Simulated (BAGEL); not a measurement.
# C2H10OSi2 (SMILES C[SiH2]O[SiH2]C): HF/STO-3G (density fitting with cc-pvqz-jkfit)

What is the vertical singlet–triplet gap of C2H10OSi2 at HF/STO-3G (density fitting with cc-pvqz-jkfit)? 

Program for the calculation: BAGEL 1.2.2.

1 further run of the same task is left out (set aside as unsound or not needed).

### 1 The molecule

The species is C2H10OSi2 (15 atoms), meant as a singlet with charge 0. SMILES: `C[SiH2]O[SiH2]C`. The shape is that of a PBE0-D4/def2-TZVP optimisation. This is one conformer, not always the lowest.

Bond lengths: C1–Si2 1.860 Å, Si2–O3 1.637 Å, O3–Si4 1.637 Å, Si4–C5 1.860 Å, C1–H6 1.093 Å, C1–H7 1.093 Å, C1–H8 1.094 Å, Si2–H9 1.491 Å, Si2–H10 1.486 Å, Si4–H11 1.486 Å, Si4–H12 1.491 Å, C5–H13 1.093 Å, C5–H14 1.093 Å, C5–H15 1.094 Å. Some angles: C1–Si2–O3 111.0°, Si2–O3–Si4 145.7°, O3–Si4–C5 111.0°, C1–Si2–H9 109.8°, C1–Si2–H10 110.6°, O3–Si2–H9 109.4°, O3–Si2–H10 107.4°, Si2–C1–H6 111.1°, Si2–C1–H7 110.9°, Si2–C1–H8 110.3°.

### 2 A single-point energy at HF/STO-3G (density fitting with cc-pvqz-jkfit)

The input, hf.json:

```json
{ "bagel": [

{
  "title": "molecule",
  "basis": "sto-3g",
  "df_basis": "cc-pvqz-jkfit",
  "angstrom": "true",
  "geometry": [
    { "atom": "C", "xyz": [   -2.625720,    0.310300,   -0.248710 ] },
    { "atom": "Si", "xyz": [   -1.173950,   -0.669330,   -0.875010 ] },
    { "atom": "O", "xyz": [    0.204290,    0.210220,   -0.800740 ] },
    { "atom": "Si", "xyz": [    1.347440,    0.853310,    0.178220 ] },
    { "atom": "C", "xyz": [    2.479970,   -0.466230,    0.838180 ] },
    { "atom": "H", "xyz": [   -2.484490,    0.598240,    0.795950 ] },
    { "atom": "H", "xyz": [   -2.766780,    1.219460,   -0.837920 ] },
    { "atom": "H", "xyz": [   -3.541630,   -0.283550,   -0.315050 ] },
    { "atom": "H", "xyz": [   -1.013500,   -1.909330,   -0.062520 ] },
    { "atom": "H", "xyz": [   -1.378520,   -1.057260,   -2.294720 ] },
    { "atom": "H", "xyz": [    2.111540,    1.845700,   -0.621250 ] },
    { "atom": "H", "xyz": [    0.686300,    1.563810,    1.310310 ] },
    { "atom": "H", "xyz": [    1.926560,   -1.199290,    1.430200 ] },
    { "atom": "H", "xyz": [    2.981860,   -0.993370,    0.023410 ] },
    { "atom": "H", "xyz": [    3.246620,   -0.022690,    1.479650 ] }
  ]
},
{
  "title": "hf"
},
{
  "title": "print",
  "file": "orbitals.molden",
  "orbitals": "true"
}

]}
```

On the command line:

```bash
$ BAGEL_NUM_THREADS=1 BAGEL hf.json > hf.out
```

Standard output:

```text
* using 1 threads per process

  ===============================================================
  ===============================================================

  *** Geometry ***

  { "atom" : "C", "xyz" : [     -4.961892,      0.586382,     -0.469994 ] },
  { "atom" : "Si", "xyz" : [     -2.218444,     -1.264850,     -1.653529 ] },
  { "atom" : "O", "xyz" : [      0.386052,      0.397258,     -1.513179 ] },
  { "atom" : "Si", "xyz" : [      2.546293,      1.612522,      0.336787 ] },
  { "atom" : "C", "xyz" : [      4.686464,     -0.881047,      1.583931 ] },
  { "atom" : "H", "xyz" : [     -4.695006,      1.130510,      1.504128 ] },
  { "atom" : "H", "xyz" : [     -5.228456,      2.304445,     -1.583439 ] },
  { "atom" : "H", "xyz" : [     -6.692711,     -0.535832,     -0.595358 ] },
  { "atom" : "H", "xyz" : [     -1.915237,     -3.608111,     -0.118146 ] },
  { "atom" : "H", "xyz" : [     -2.605025,     -1.997932,     -4.336392 ] },
  { "atom" : "H", "xyz" : [      3.990232,      3.487868,     -1.173992 ] },
  { "atom" : "H", "xyz" : [      1.296919,      2.955173,      2.476127 ] },
  { "atom" : "H", "xyz" : [      3.640671,     -2.266330,      2.702686 ] },
  { "atom" : "H", "xyz" : [      5.634899,     -1.877197,      0.044238 ] },
  { "atom" : "H", "xyz" : [      6.135223,     -0.042878,      2.796133 ] },

  Number of auxiliary basis functions:     1124

  Since a DF basis is specified, we compute 2- and 3-index integrals:
    o Being stored without compression. Storage requirement is 0.017 GB

  Number of basis functions:       43
  Number of electrons      :       58

    * METHOD: MOLECULE                             1.71

  *** RHF ***

  === Nuclear Repulsion ===
   301.8672865290

      * DIIS with orbital gradients will be used.

  === RHF iteration (sto-3g) ===
      0       -725.69538979          0.00948927           0.16
      1       -725.75461005          0.00303926           0.16
      2       -725.76083499          0.00067167           0.17
      3       -725.76124097          0.00007756           0.15
      4       -725.76124829          0.00002182           0.15
      5       -725.76124884          0.00000414           0.15
      6       -725.76124886          0.00000039           0.16
      7       -725.76124886          0.00000010           0.15
      8       -725.76124886          0.00000003           0.15
      9       -725.76124886          0.00000001           0.16
    * SCF iteration converged.

    * Permanent dipole moment:
           (    0.057457,     0.058156,    -0.222243) a.u.

    * METHOD: HF                                   1.87

    * METHOD: PRINT                                0.01

  ===============================================================
```

Wall time 3.9 s (1 thread of Arm Neoverse V1, shared host); peak memory 0.14 GiB.

### 3 The triplet at the same level

The input, input.json:

```json
{ "bagel" : [

{
  "title" : "molecule",
  "basis" : "sto-3g",
  "df_basis" : "cc-pvqz-jkfit",
  "angstrom" : true,
  "geometry" : [
    { "atom" : "C", "xyz" : [   -2.625720,    0.310300,   -0.248710 ] },
    { "atom" : "Si", "xyz" : [   -1.173950,   -0.669330,   -0.875010 ] },
    { "atom" : "O", "xyz" : [    0.204290,    0.210220,   -0.800740 ] },
    { "atom" : "Si", "xyz" : [    1.347440,    0.853310,    0.178220 ] },
    { "atom" : "C", "xyz" : [    2.479970,   -0.466230,    0.838180 ] },
    { "atom" : "H", "xyz" : [   -2.484490,    0.598240,    0.795950 ] },
    { "atom" : "H", "xyz" : [   -2.766780,    1.219460,   -0.837920 ] },
    { "atom" : "H", "xyz" : [   -3.541630,   -0.283550,   -0.315050 ] },
    { "atom" : "H", "xyz" : [   -1.013500,   -1.909330,   -0.062520 ] },
    { "atom" : "H", "xyz" : [   -1.378520,   -1.057260,   -2.294720 ] },
    { "atom" : "H", "xyz" : [    2.111540,    1.845700,   -0.621250 ] },
    { "atom" : "H", "xyz" : [    0.686300,    1.563810,    1.310310 ] },
    { "atom" : "H", "xyz" : [    1.926560,   -1.199290,    1.430200 ] },
    { "atom" : "H", "xyz" : [    2.981860,   -0.993370,    0.023410 ] },
    { "atom" : "H", "xyz" : [    3.246620,   -0.022690,    1.479650 ] }
  ]
},
{
  "title" : "uhf",
  "nopen" : 2
},
{
  "title" : "print",
  "file" : "orbitals.molden",
  "orbitals" : true
}

]}
```

On the command line:

```bash
$ BAGEL_NUM_THREADS=1 BAGEL input.json > input.out
```

Standard output:

```text
* using 1 threads per process

  ===============================================================
  ===============================================================

  *** Geometry ***

  { "atom" : "C", "xyz" : [     -4.961892,      0.586382,     -0.469994 ] },
  { "atom" : "Si", "xyz" : [     -2.218444,     -1.264850,     -1.653529 ] },
  { "atom" : "O", "xyz" : [      0.386052,      0.397258,     -1.513179 ] },
  { "atom" : "Si", "xyz" : [      2.546293,      1.612522,      0.336787 ] },
  { "atom" : "C", "xyz" : [      4.686464,     -0.881047,      1.583931 ] },
  { "atom" : "H", "xyz" : [     -4.695006,      1.130510,      1.504128 ] },
  { "atom" : "H", "xyz" : [     -5.228456,      2.304445,     -1.583439 ] },
  { "atom" : "H", "xyz" : [     -6.692711,     -0.535832,     -0.595358 ] },
  { "atom" : "H", "xyz" : [     -1.915237,     -3.608111,     -0.118146 ] },
  { "atom" : "H", "xyz" : [     -2.605025,     -1.997932,     -4.336392 ] },
  { "atom" : "H", "xyz" : [      3.990232,      3.487868,     -1.173992 ] },
  { "atom" : "H", "xyz" : [      1.296919,      2.955173,      2.476127 ] },
  { "atom" : "H", "xyz" : [      3.640671,     -2.266330,      2.702686 ] },
  { "atom" : "H", "xyz" : [      5.634899,     -1.877197,      0.044238 ] },
  { "atom" : "H", "xyz" : [      6.135223,     -0.042878,      2.796133 ] },

  Number of auxiliary basis functions:     1124

  Since a DF basis is specified, we compute 2- and 3-index integrals:
    o Being stored without compression. Storage requirement is 0.017 GB

  Number of basis functions:       43
  Number of electrons      :       58

    * METHOD: MOLECULE                             1.73

  *** Open-shell HF ***

  === Nuclear Repulsion ===
   301.8672865290

      * DIIS with orbital gradients will be used.

  === UHF iteration (sto-3g) ===
      0       -725.22796121          0.02289424           0.32
      1       -725.37685330          0.01562994           0.33
      2       -725.44188810          0.00652053           0.32
      3       -725.45628368          0.00295488           0.31
      4       -725.46228313          0.00060784           0.33
      5       -725.46258796          0.00018049           0.32
      6       -725.46278863          0.00010746           0.32
      7       -725.46287271          0.00005460           0.31
      8       -725.46288715          0.00001658           0.33
      9       -725.46288796          0.00000953           0.32
     10       -725.46288887          0.00000554           0.32
     11       -725.46288895          0.00000477           0.32
     12       -725.46288899          0.00000455           0.33
     13       -725.46288905          0.00000421           0.32
     14       -725.46288916          0.00000330           0.31
     15       -725.46288926          0.00000209           0.34
     16       -725.46288937          0.00000088           0.32
     17       -725.46288939          0.00000034           0.32
     18       -725.46288939          0.00000013           0.32
     19       -725.46288939          0.00000005           0.32
     20       -725.46288939          0.00000004           0.32
     21       -725.46288939          0.00000003           0.31
     22       -725.46288939          0.00000002           0.33
     23       -725.46288939          0.00000002           0.35
     24       -725.46288939          0.00000002           0.34
     25       -725.46288939          0.00000001           0.35
     26       -725.46288939          0.00000000           0.33
    * SCF iteration converged.

    * S^2 (UHF) is 2.0027

    * Permanent dipole moment:
           (   -0.004217,    -0.000922,     0.009639) a.u.

    * METHOD: UHF                                  9.08

    * METHOD: PRINT                                0.01

  ===============================================================
```

It took 11 s on 1 thread of Arm Neoverse V1, shared host; peak memory 0.14 GiB.

### 4 Summary of results

At HF/STO-3G (density fitting with cc-pvqz-jkfit):

| quantity | value |
| --- | --- |
| singlet: total energy | -725.76125 Eh |
| singlet: dipole moment | 0.60 D |
| singlet: HOMO energy | -8.15 eV |
| singlet: LUMO energy | 11.94 eV |
| singlet: HOMO–LUMO gap | 20.09 eV |
| triplet: total energy | -725.46289 Eh |
| triplet: dipole moment | 0.03 D |
| triplet: ⟨S²⟩ | 2.003 |
| vertical energy of the triplet above the singlet | 8.119 eV |

What this shows: At this shape the triplet lies 8.12 eV (783 kJ/mol) above the singlet. In a minimal basis such a difference can be off by several eV, whatever the method.
